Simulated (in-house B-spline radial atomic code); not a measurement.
**Rn³⁶⁺: binding energies from hole states**

Aim: binding energies of the shells of Rn³⁶⁺, from runs with electrons taken out, set against the orbital energies of the parent.

Program: in-house B-spline radial atomic code version 1. Level of theory: Dirac-Hartree-Fock, average of configuration, Fermi nucleus, basis-set limit. These are calculated values, not measurements, unless marked.

**1. What is computed**

| Property | Result |
| --- | --- |
| element | radon (Z = 86) |
| charge | +36 |
| electrons | 50 |
| configuration | [Kr] 4d10 4f4 |
| Hamiltonian | Dirac-Coulomb |
| nucleus | Fermi, rms radius 5.691 fm |

The outer shells:

[Kr] 4d10 4f4
```
[Kr] core
4d [↑↓][↑↓][↑↓][↑↓][↑↓]
4f [↑ ][↑ ][↑ ][↑ ][  ][  ][  ]
```

The boxes draw the filling by Hund's rule, which heavy ions in jj coupling don't follow; these runs average over all states of the configuration.

Settings, as recorded:

```ini
Z = 86
electrons = 50.0
configuration = [Kr] 4d10 4f4
hamiltonian = dirac
method = hf
spin_polarised = False
nucleus = fermi
rms_radius = 5.6915
mass_number = 222
atomic_mass = 222.017576017
speed_of_light = 137.035999084
```

From the earlier run of the reference: total energy -22886.477771 hartree. Levels, eight at most:

```
orbital  occupation  energy (eV)  <r> (bohr)
  3d5/2           6     -4309.65      0.1515
  4s1/2           2     -2383.23      0.3412
  4p1/2           2     -2238.08      0.3388
  4p3/2           4     -2055.07      0.3660
  4d3/2           4     -1819.85      0.3586
  4d5/2           6     -1783.47      0.3667
  4f5/2     1.71429     -1508.85      0.3413
  4f7/2     2.28571     -1499.12      0.3448
```

**2. The 1s hole**

The settings differ from step 1 so:

```diff
@@ -1,4 +1,4 @@
 Z = 86
-electrons = 50.0
-configuration = [Kr] 4d10 4f4
+electrons = 49.0
+configuration = 1s1 2s2 2p6 3s2 3p6 3d10 4s2 4p6 4d10 4f4
 hamiltonian = dirac
```

Results of the run (chosen fields of its result record, rounded):

```text
{
  "status": "converged",
  "scf [iteration, energy, orbital gradient]": [
    [1, -19075.0630024, 5.87],
    [2, -19189.2603108, 1.23],
    [3, -19195.7894921, 0.464],
    [4, -19196.7400231, 0.172],
    [5, -19196.888997, 0.0456],
    [6, -19196.8987114, 0.000792],
    [7, -19196.8987136, 3.34e-05],
    [8, -19196.8987136, 3.84e-07]
  ],
  "energy [hartree]": {"total": -19196.8987136, "kinetic": 22491.398242, "nuclear": -46911.4496961, "coulomb": 5511.36497188, "exact_exchange": -288.212231353},
  "breit [hartree]": {"gaunt": 17.07685, "retardation": -2.27695, "frequency_dependence": -0.3960169},
  "qed [hartree]": {"self_energy": 15.85392, "uehling": -3.458387, "wichmann_kroll": 0.1695745},
  "recoil [hartree]": 0.0304184,
  "total_with_corrections [hartree]": -19169.8993056,
  "orbitals [hartree, bohr; first row names the columns]": [
    ["name", "occ", "eps", "<r>"],
    ["1s1/2", 1.0, -3750.5471, 0.015013],
    ["2s1/2", 2.0, -736.50079, 0.061922],
    ["2p1/2", 2.0, -714.36807, 0.050378],
    ["2p3/2", 4.0, -608.9107, 0.059786],
    ["3s1/2", 2.0, -224.0937, 0.15987],
    ["3p1/2", 2.0, -213.05212, 0.15027],
    ["3p3/2", 4.0, -188.60488, 0.16679],
    ["3d3/2", 4.0, -169.57404, 0.14424],
    ["3d5/2", 6.0, -164.44496, 0.14924],
    ["4s1/2", 2.0, -90.969829, 0.33645],
    ["4p1/2", 2.0, -85.821892, 0.33297],
    ["4p3/2", 4.0, -78.746783, 0.36005],
    ["4d3/2", 4.0, -69.994149, 0.35187],
    ["4d5/2", 6.0, -68.568282, 0.36001],
    ["4f5/2", 1.7143, -58.266335, 0.33428],
    ["4f7/2", 2.2857, -57.880911, 0.3378]
  ],
  "sum_r [bohr^k]": {"-1": 545.5342, "1": 10.93032, "2": 3.593043},
  "energy_minus_base [hartree]": 3689.57906,
  "energy_minus_base_with_corrections [hartree]": 3668.17605
}
```

Wall time 0.73 s (1 thread, shared host).

energy_minus_base is the energy less that of the reference run.

**3. The 2s hole**

The settings differ from step 2 so:

```diff
@@ -2,3 +2,3 @@
 electrons = 49.0
-configuration = 1s1 2s2 2p6 3s2 3p6 3d10 4s2 4p6 4d10 4f4
+configuration = 1s2 2s1 2p6 3s2 3p6 3d10 4s2 4p6 4d10 4f4
 hamiltonian = dirac
```

Main fields:

```text
{
  "status": "converged",
  "scf [iteration, energy, orbital gradient]": [
    [1, -22049.9493541, 5.86],
    [2, -22160.5423844, 1.29],
    [3, -22166.745382, 0.467],
    [4, -22167.6512135, 0.17],
    [5, -22167.7937244, 0.0479],
    [6, -22167.8029483, 0.000941],
    [7, -22167.8029515, 2.54e-05],
    [8, -22167.8029515, 3.53e-07]
  ],
  "energy [hartree]": {"total": -22167.8029515, "kinetic": 26210.4028243, "nuclear": -53701.4617225, "coulomb": 5652.78307295, "exact_exchange": -329.527126244},
  "breit [hartree]": {"gaunt": 30.69034, "retardation": -3.26039, "frequency_dependence": -0.7439383},
  "qed [hartree]": {"self_energy": 23.95013, "uehling": -5.410362, "wichmann_kroll": 0.2660391},
  "recoil [hartree]": 0.03239102,
  "total_with_corrections [hartree]": -22122.2787396,
  "orbitals [hartree, bohr; first row names the columns]": [
    ["name", "occ", "eps", "<r>"],
    ["1s1/2", 2.0, -3708.7459, 0.015043],
    ["2s1/2", 1.0, -731.90571, 0.062462],
    ["2p1/2", 2.0, -705.21407, 0.05087],
    ["2p3/2", 4.0, -602.96525, 0.060209],
    ["3s1/2", 2.0, -222.91345, 0.16044],
    ["3p1/2", 2.0, -211.63089, 0.15115],
    ["3p3/2", 4.0, -187.72712, 0.16748],
    ["3d3/2", 4.0, -169.36504, 0.1446],
    ["3d5/2", 6.0, -164.30796, 0.14954],
    ["4s1/2", 2.0, -90.651889, 0.3375],
    ["4p1/2", 2.0, -85.440092, 0.33437],
    ["4p3/2", 4.0, -78.505331, 0.36111],
    ["4d3/2", 4.0, -69.93319, 0.35232],
    ["4d5/2", 6.0, -68.527251, 0.36035],
    ["4f5/2", 1.7143, -58.334573, 0.33391],
    ["4f7/2", 2.2857, -57.947555, 0.33743]
  ],
  "sum_r [bohr^k]": {"-1": 624.5168, "1": 10.90708, "2": 3.601384},
  "energy_minus_base [hartree]": 718.674819,
  "energy_minus_base_with_corrections [hartree]": 715.796617
}
```

Wall time 0.72 s (1 thread, shared host).

**4. The 2p1/2 hole**

In configurations, a minus sign after the shell means j = l − 1/2 and a plus sign j = l + 1/2; the count of electrons follows.

The settings differ from step 3 so:

```diff
@@ -2,3 +2,3 @@
 electrons = 49.0
-configuration = 1s2 2s1 2p6 3s2 3p6 3d10 4s2 4p6 4d10 4f4
+configuration = 1s2 2s2 2p-1 2p+4 3s2 3p6 3d10 4s2 4p6 4d10 4f4
 hamiltonian = dirac
```

Main fields:

```text
{
  "status": "converged",
  "scf [iteration, energy, orbital gradient]": [
    [1, -22075.7846385, 5.86],
    [2, -22187.1175063, 1.39],
    [3, -22193.3969148, 0.5],
    [4, -22194.3134947, 0.182],
    [5, -22194.4575987, 0.0477],
    [6, -22194.4669368, 0.000922],
    [7, -22194.4669399, 2.71e-05],
    [8, -22194.4669399, 3.32e-07]
  ],
  "energy [hartree]": {"total": -22194.4669399, "kinetic": 26252.4487564, "nuclear": -53747.383008, "coulomb": 5630.85893884, "exact_exchange": -330.391627115},
  "breit [hartree]": {"gaunt": 29.419, "retardation": -3.105476, "frequency_dependence": -0.7241333},
  "qed [hartree]": {"self_energy": 25.36489, "uehling": -5.72063, "wichmann_kroll": 0.2801558},
  "recoil [hartree]": 0.03511413,
  "total_with_corrections [hartree]": -22148.9180123,
  "orbitals [hartree, bohr; first row names the columns]": [
    ["name", "occ", "eps", "<r>"],
    ["1s1/2", 2.0, -3713.0267, 0.015031],
    ["2s1/2", 2.0, -731.68692, 0.062244],
    ["2p1/2", 1.0, -708.47373, 0.051036],
    ["2p3/2", 4.0, -605.1123, 0.060107],
    ["3s1/2", 2.0, -223.30323, 0.16035],
    ["3p1/2", 2.0, -211.55788, 0.15098],
    ["3p3/2", 4.0, -187.97315, 0.1673],
    ["3d3/2", 4.0, -169.29995, 0.14462],
    ["3d5/2", 6.0, -164.45379, 0.14937],
    ["4s1/2", 2.0, -90.749888, 0.3372],
    ["4p1/2", 2.0, -85.429856, 0.33434],
    ["4p3/2", 4.0, -78.571385, 0.36082],
    ["4d3/2", 4.0, -69.918607, 0.35236],
    ["4d5/2", 6.0, -68.56638, 0.36011],
    ["4f5/2", 1.7143, -58.318572, 0.334],
    ["4f7/2", 2.2857, -57.933634, 0.33749]
  ],
  "sum_r [bohr^k]": {"-1": 625.056, "1": 10.91301, "2": 3.599767},
  "energy_minus_base [hartree]": 692.010831,
  "energy_minus_base_with_corrections [hartree]": 689.157344
}
```

Run time: 0.72 s. Hardware: 1 thread, shared host.

**5. The 2p3/2 hole**

The settings differ from step 4 so:

```diff
@@ -2,3 +2,3 @@
 electrons = 49.0
-configuration = 1s2 2s2 2p-1 2p+4 3s2 3p6 3d10 4s2 4p6 4d10 4f4
+configuration = 1s2 2s2 2p-2 2p+3 3s2 3p6 3d10 4s2 4p6 4d10 4f4
 hamiltonian = dirac
```

Main fields:

```text
{
  "status": "converged",
  "scf [iteration, energy, orbital gradient]": [
    [1, -22177.5741593, 5.82],
    [2, -22288.2260957, 1.29],
    [3, -22294.4423791, 0.483],
    [4, -22295.3502207, 0.177],
    [5, -22295.4930315, 0.0491],
    [6, -22295.5022776, 0.000952],
    [7, -22295.5022808, 2.7e-05],
    [8, -22295.5022808, 3.52e-07]
  ],
  "energy [hartree]": {"total": -22295.5022808, "kinetic": 26622.396527, "nuclear": -54235.897811, "coulomb": 5650.8902855, "exact_exchange": -332.891282227},
  "breit [hartree]": {"gaunt": 30.4812, "retardation": -3.104427, "frequency_dependence": -0.57347},
  "qed [hartree]": {"self_energy": 25.31924, "uehling": -5.762041, "wichmann_kroll": 0.282531},
  "recoil [hartree]": 0.03449186,
  "total_with_corrections [hartree]": -22248.8247474,
  "orbitals [hartree, bohr; first row names the columns]": [
    ["name", "occ", "eps", "<r>"],
    ["1s1/2", 2.0, -3708.8327, 0.015037],
    ["2s1/2", 2.0, -730.64333, 0.062295],
    ["2p1/2", 2.0, -706.31111, 0.050864],
    ["2p3/2", 3.0, -604.24261, 0.060439],
    ["3s1/2", 2.0, -223.14487, 0.16045],
    ["3p1/2", 2.0, -211.71226, 0.1511],
    ["3p3/2", 4.0, -187.66793, 0.16732],
    ["3d3/2", 4.0, -169.44252, 0.14452],
    ["3d5/2", 6.0, -164.23341, 0.14959],
    ["4s1/2", 2.0, -90.707569, 0.33735],
    ["4p1/2", 2.0, -85.461167, 0.33429],
    ["4p3/2", 4.0, -78.492776, 0.36113],
    ["4d3/2", 4.0, -69.954661, 0.3522],
    ["4d5/2", 6.0, -68.511933, 0.36042],
    ["4f5/2", 1.7143, -58.333478, 0.33392],
    ["4f7/2", 2.2857, -57.944927, 0.33745]
  ],
  "sum_r [bohr^k]": {"-1": 630.7368, "1": 10.90862, "2": 3.601403},
  "energy_minus_base [hartree]": 590.97549,
  "energy_minus_base_with_corrections [hartree]": 589.250609
}
```

It took 0.74 s on 1 thread, shared host.

**6. The 3s hole**

The settings differ from step 5 so:

```diff
@@ -2,3 +2,3 @@
 electrons = 49.0
-configuration = 1s2 2s2 2p-2 2p+3 3s2 3p6 3d10 4s2 4p6 4d10 4f4
+configuration = 1s2 2s2 2p6 3s1 3p6 3d10 4s2 4p6 4d10 4f4
 hamiltonian = dirac
```

Main fields:

```text
{
  "status": "converged",
  "scf [iteration, energy, orbital gradient]": [
    [1, -22560.5375328, 6.86],
    [2, -22663.1142451, 1.7],
    [3, -22668.5701034, 0.635],
    [4, -22669.3750206, 0.237],
    [5, -22669.5034573, 0.0601],
    [6, -22669.5115124, 0.00129],
    [7, -22669.5115162, 1.51e-05],
    [8, -22669.5115162, 3.04e-07]
  ],
  "energy [hartree]": {"total": -22669.5115162, "kinetic": 26928.8670819, "nuclear": -55009.8185051, "coulomb": 5754.44340653, "exact_exchange": -343.003499621},
  "breit [hartree]": {"gaunt": 32.15864, "retardation": -3.392872, "frequency_dependence": -0.7244731},
  "qed [hartree]": {"self_energy": 25.09642, "uehling": -5.672049, "wichmann_kroll": 0.278401},
  "recoil [hartree]": 0.03336636,
  "total_with_corrections [hartree]": -22621.7340909,
  "orbitals [hartree, bohr; first row names the columns]": [
    ["name", "occ", "eps", "<r>"],
    ["1s1/2", 2.0, -3698.9391, 0.015042],
    ["2s1/2", 2.0, -725.44129, 0.062512],
    ["2p1/2", 2.0, -699.35828, 0.051067],
    ["2p3/2", 4.0, -597.99205, 0.060439],
    ["3s1/2", 1.0, -222.05393, 0.16161],
    ["3p1/2", 2.0, -209.7088, 0.15201],
    ["3p3/2", 4.0, -186.11314, 0.16846],
    ["3d3/2", 4.0, -167.77201, 0.14575],
    ["3d5/2", 6.0, -162.86064, 0.15066],
    ["4s1/2", 2.0, -90.338815, 0.3382],
    ["4p1/2", 2.0, -85.11104, 0.33563],
    ["4p3/2", 4.0, -78.218562, 0.36236],
    ["4d3/2", 4.0, -69.655353, 0.35384],
    ["4d5/2", 6.0, -68.274664, 0.3618],
    ["4f5/2", 1.7143, -58.319497, 0.33459],
    ["4f7/2", 2.2857, -57.938321, 0.33804]
  ],
  "sum_r [bohr^k]": {"-1": 639.7344, "1": 10.85497, "2": 3.604592},
  "energy_minus_base [hartree]": 216.966255,
  "energy_minus_base_with_corrections [hartree]": 216.341266
}
```

Run time: 0.8 s. Hardware: 1 thread, shared host.

Radial density 4πr²n(r) and radial functions P(r) = rR(r):

```
r (bohr)      4πr²n    3s1/2   4f7/2
 0.00121      20.59   0.5268  0.0000
 0.00174      33.18   0.6613  0.0000
 0.00251      51.49   0.8091  0.0000
 0.00362      75.34   0.9490  0.0000
 0.00523      101.6   1.0407  0.0000
 0.00754      122.2   1.0142  0.0001
  0.0109      127.6   0.7731  0.0004
  0.0157      118.0   0.2356  0.0015
  0.0226      115.2  -0.5799  0.0054
  0.0326      140.2  -1.4016  0.0188
  0.0470      161.8  -1.5993  0.0609
  0.0678      140.6  -0.5454  0.1778
  0.0978      137.5   1.4629  0.4503
   0.141      141.7   2.7796  0.9445
   0.203      81.48   2.1947  1.5478
   0.293      83.12   0.8066  1.8403
   0.423      58.10   0.1245  1.4220
   0.610      8.595   0.0082  0.6110
   0.879     0.1791   0.0003  0.1126
    1.27  0.0002643   0.0000  0.0058
```

On the record's full grid the radial density has clear maxima near r = 0.011, 0.047, 0.12, 0.29 bohr.

**7. The 3p1/2 hole**

The settings differ from step 6 so:

```diff
@@ -2,3 +2,3 @@
 electrons = 49.0
-configuration = 1s2 2s2 2p6 3s1 3p6 3d10 4s2 4p6 4d10 4f4
+configuration = 1s2 2s2 2p6 3s2 3p-1 3p+4 3d10 4s2 4p6 4d10 4f4
 hamiltonian = dirac
```

Main fields:

```text
{
  "status": "converged",
  "scf [iteration, energy, orbital gradient]": [
    [1, -22571.6680024, 6.53],
    [2, -22674.9986813, 1.66],
    [3, -22680.4809471, 0.625],
    [4, -22681.291006, 0.234],
    [5, -22681.4205194, 0.0587],
    [6, -22681.4285996, 0.00123],
    [7, -22681.4286034, 1.62e-05],
    [8, -22681.4286034, 3e-07]
  ],
  "energy [hartree]": {"total": -22681.4286034, "kinetic": 26946.1270825, "nuclear": -55031.0733225, "coulomb": 5747.03416962, "exact_exchange": -343.516533015},
  "breit [hartree]": {"gaunt": 31.90697, "retardation": -3.364306, "frequency_dependence": -0.7272459},
  "qed [hartree]": {"self_energy": 25.42195, "uehling": -5.743532, "wichmann_kroll": 0.2816158},
  "recoil [hartree]": 0.03399258,
  "total_with_corrections [hartree]": -22633.6191584,
  "orbitals [hartree, bohr; first row names the columns]": [
    ["name", "occ", "eps", "<r>"],
    ["1s1/2", 2.0, -3699.7528, 0.015041],
    ["2s1/2", 2.0, -726.02926, 0.062451],
    ["2p1/2", 2.0, -699.47528, 0.051108],
    ["2p3/2", 4.0, -598.42644, 0.060424],
    ["3s1/2", 2.0, -221.58201, 0.16117],
    ["3p1/2", 1.0, -210.44741, 0.15248],
    ["3p3/2", 4.0, -186.55306, 0.16833],
    ["3d3/2", 4.0, -167.60933, 0.14566],
    ["3d5/2", 6.0, -163.08987, 0.15057],
    ["4s1/2", 2.0, -90.436093, 0.3383],
    ["4p1/2", 2.0, -85.040739, 0.33535],
    ["4p3/2", 4.0, -78.26131, 0.36222],
    ["4d3/2", 4.0, -69.665087, 0.35377],
    ["4d5/2", 6.0, -68.302281, 0.36164],
    ["4f5/2", 1.7143, -58.293783, 0.33474],
    ["4f7/2", 2.2857, -57.962264, 0.3378]
  ],
  "sum_r [bohr^k]": {"-1": 639.9828, "1": 10.8602, "2": 3.604955},
  "energy_minus_base [hartree]": 205.049168,
  "energy_minus_base_with_corrections [hartree]": 204.456198
}
```

Run time: 0.73 s. Hardware: 1 thread, shared host.

**8. The 3p3/2 hole**

The settings differ from step 7 so:

```diff
@@ -2,3 +2,3 @@
 electrons = 49.0
-configuration = 1s2 2s2 2p6 3s2 3p-1 3p+4 3d10 4s2 4p6 4d10 4f4
+configuration = 1s2 2s2 2p6 3s2 3p-2 3p+3 3d10 4s2 4p6 4d10 4f4
 hamiltonian = dirac
```

Main fields:

```text
{
  "status": "converged",
  "scf [iteration, energy, orbital gradient]": [
    [1, -22597.1480949, 6.48],
    [2, -22698.5143667, 1.6],
    [3, -22703.8236932, 0.596],
    [4, -22704.6097267, 0.222],
    [5, -22704.7357538, 0.056],
    [6, -22704.7435688, 0.00118],
    [7, -22704.7435726, 1.52e-05],
    [8, -22704.7435726, 2.91e-07]
  ],
  "energy [hartree]": {"total": -22704.7435726, "kinetic": 27032.1016956, "nuclear": -55150.6913984, "coulomb": 5758.46170542, "exact_exchange": -344.615575201},
  "breit [hartree]": {"gaunt": 32.12863, "retardation": -3.36348, "frequency_dependence": -0.6868999},
  "qed [hartree]": {"self_energy": 25.4161, "uehling": -5.754575, "wichmann_kroll": 0.2822415},
  "recoil [hartree]": 0.03382205,
  "total_with_corrections [hartree]": -22656.6877363,
  "orbitals [hartree, bohr; first row names the columns]": [
    ["name", "occ", "eps", "<r>"],
    ["1s1/2", 2.0, -3698.708, 0.015042],
    ["2s1/2", 2.0, -725.51234, 0.062467],
    ["2p1/2", 2.0, -699.28244, 0.051064],
    ["2p3/2", 4.0, -597.76255, 0.06049],
    ["3s1/2", 2.0, -221.37253, 0.16122],
    ["3p1/2", 2.0, -209.93736, 0.15203],
    ["3p3/2", 3.0, -186.43698, 0.16903],
    ["3d3/2", 4.0, -167.72643, 0.1458],
    ["3d5/2", 6.0, -162.64999, 0.15068],
    ["4s1/2", 2.0, -90.396044, 0.33846],
    ["4p1/2", 2.0, -85.108513, 0.33566],
    ["4p3/2", 4.0, -78.177363, 0.36198],
    ["4d3/2", 4.0, -69.641663, 0.35392],
    ["4d5/2", 6.0, -68.250951, 0.36196],
    ["4f5/2", 1.7143, -58.312991, 0.33467],
    ["4f7/2", 2.2857, -57.90284, 0.33834]
  ],
  "sum_r [bohr^k]": {"-1": 641.3738, "1": 10.85066, "2": 3.603621},
  "energy_minus_base [hartree]": 181.734198,
  "energy_minus_base_with_corrections [hartree]": 181.38762
}
```

Wall time 0.73 s (1 thread, shared host).

**9. The 3d3/2 hole**

The settings differ from step 8 so:

```diff
@@ -2,3 +2,3 @@
 electrons = 49.0
-configuration = 1s2 2s2 2p6 3s2 3p-2 3p+3 3d10 4s2 4p6 4d10 4f4
+configuration = 1s2 2s2 2p6 3s2 3p6 3d-3 3d+6 4s2 4p6 4d10 4f4
 hamiltonian = dirac
```

Main fields:

```text
{
  "status": "converged",
  "scf [iteration, energy, orbital gradient]": [
    [1, -22614.6602473, 5.97],
    [2, -22717.4988263, 1.54],
    [3, -22722.8655673, 0.568],
    [4, -22723.6616737, 0.213],
    [5, -22723.7895641, 0.0533],
    [6, -22723.7974559, 0.000992],
    [7, -22723.7974591, 1.87e-05],
    [8, -22723.7974591, 2.61e-07]
  ],
  "energy [hartree]": {"total": -22723.7974591, "kinetic": 27053.649243, "nuclear": -55178.9878787, "coulomb": 5746.78155151, "exact_exchange": -345.240374909},
  "breit [hartree]": {"gaunt": 32.2478, "retardation": -3.399116, "frequency_dependence": -0.7200847},
  "qed [hartree]": {"self_energy": 25.47423, "uehling": -5.755012, "wichmann_kroll": 0.2822911},
  "recoil [hartree]": 0.03390782,
  "total_with_corrections [hartree]": -22675.6334435,
  "orbitals [hartree, bohr; first row names the columns]": [
    ["name", "occ", "eps", "<r>"],
    ["1s1/2", 2.0, -3698.6214, 0.015043],
    ["2s1/2", 2.0, -726.09182, 0.062468],
    ["2p1/2", 2.0, -699.55671, 0.051058],
    ["2p3/2", 4.0, -598.48346, 0.060444],
    ["3s1/2", 2.0, -221.98632, 0.16108],
    ["3p1/2", 2.0, -209.94774, 0.15197],
    ["3p3/2", 4.0, -186.68315, 0.16827],
    ["3d3/2", 3.0, -168.11214, 0.14643],
    ["3d5/2", 6.0, -163.26813, 0.15046],
    ["4s1/2", 2.0, -90.466233, 0.33822],
    ["4p1/2", 2.0, -85.137376, 0.33551],
    ["4p3/2", 4.0, -78.2752, 0.36217],
    ["4d3/2", 4.0, -69.641198, 0.35312],
    ["4d5/2", 6.0, -68.33022, 0.36151],
    ["4f5/2", 1.7143, -58.261803, 0.33493],
    ["4f7/2", 2.2857, -57.971033, 0.33768]
  ],
  "sum_r [bohr^k]": {"-1": 641.7028, "1": 10.86384, "2": 3.605475},
  "energy_minus_base [hartree]": 162.680312,
  "energy_minus_base_with_corrections [hartree]": 162.441913
}
```

Run time: 0.74 s. Hardware: 1 thread, shared host.

**10. Binding energies**

| hole | ΔSCF (eV) | with Breit, QED, recoil (eV) | −ε of the parent (eV) | −ε less ΔSCF (eV) |
| --- | --- | --- | --- | --- |
| 1s | 100398.6 | 99816.2 | 100473.6 | 75.05 |
| 2s | 19556.1 | 19477.8 | 19592.1 | 35.96 |
| 2p1/2 | 18830.6 | 18752.9 | 18871.8 | 41.21 |
| 2p3/2 | 16081.3 | 16034.3 | 16117.7 | 36.42 |
| 3s | 5903.95 | 5886.95 | 5916.91 | 12.96 |
| 3p1/2 | 5579.67 | 5563.54 | 5593.80 | 14.13 |
| 3p3/2 | 4945.24 | 4935.81 | 4957.41 | 12.17 |
| 3d3/2 | 4426.76 | 4420.27 | 4441.62 | 14.86 |

What this shows: Koopmans' values overshoot, as they freeze the orbitals; relaxation lowers the cost by 75.0 eV for 1s and 14.86 eV for 3d3/2. The difference of the 1s and 2p3/2 holes gives a Kα1 line at 83781.8 eV for this charge state (with Breit, QED and recoil). The spin-orbit splitting of the 2p hole is 2718.60 eV with those corrections. Values are for the free ion, measured from the vacuum level.
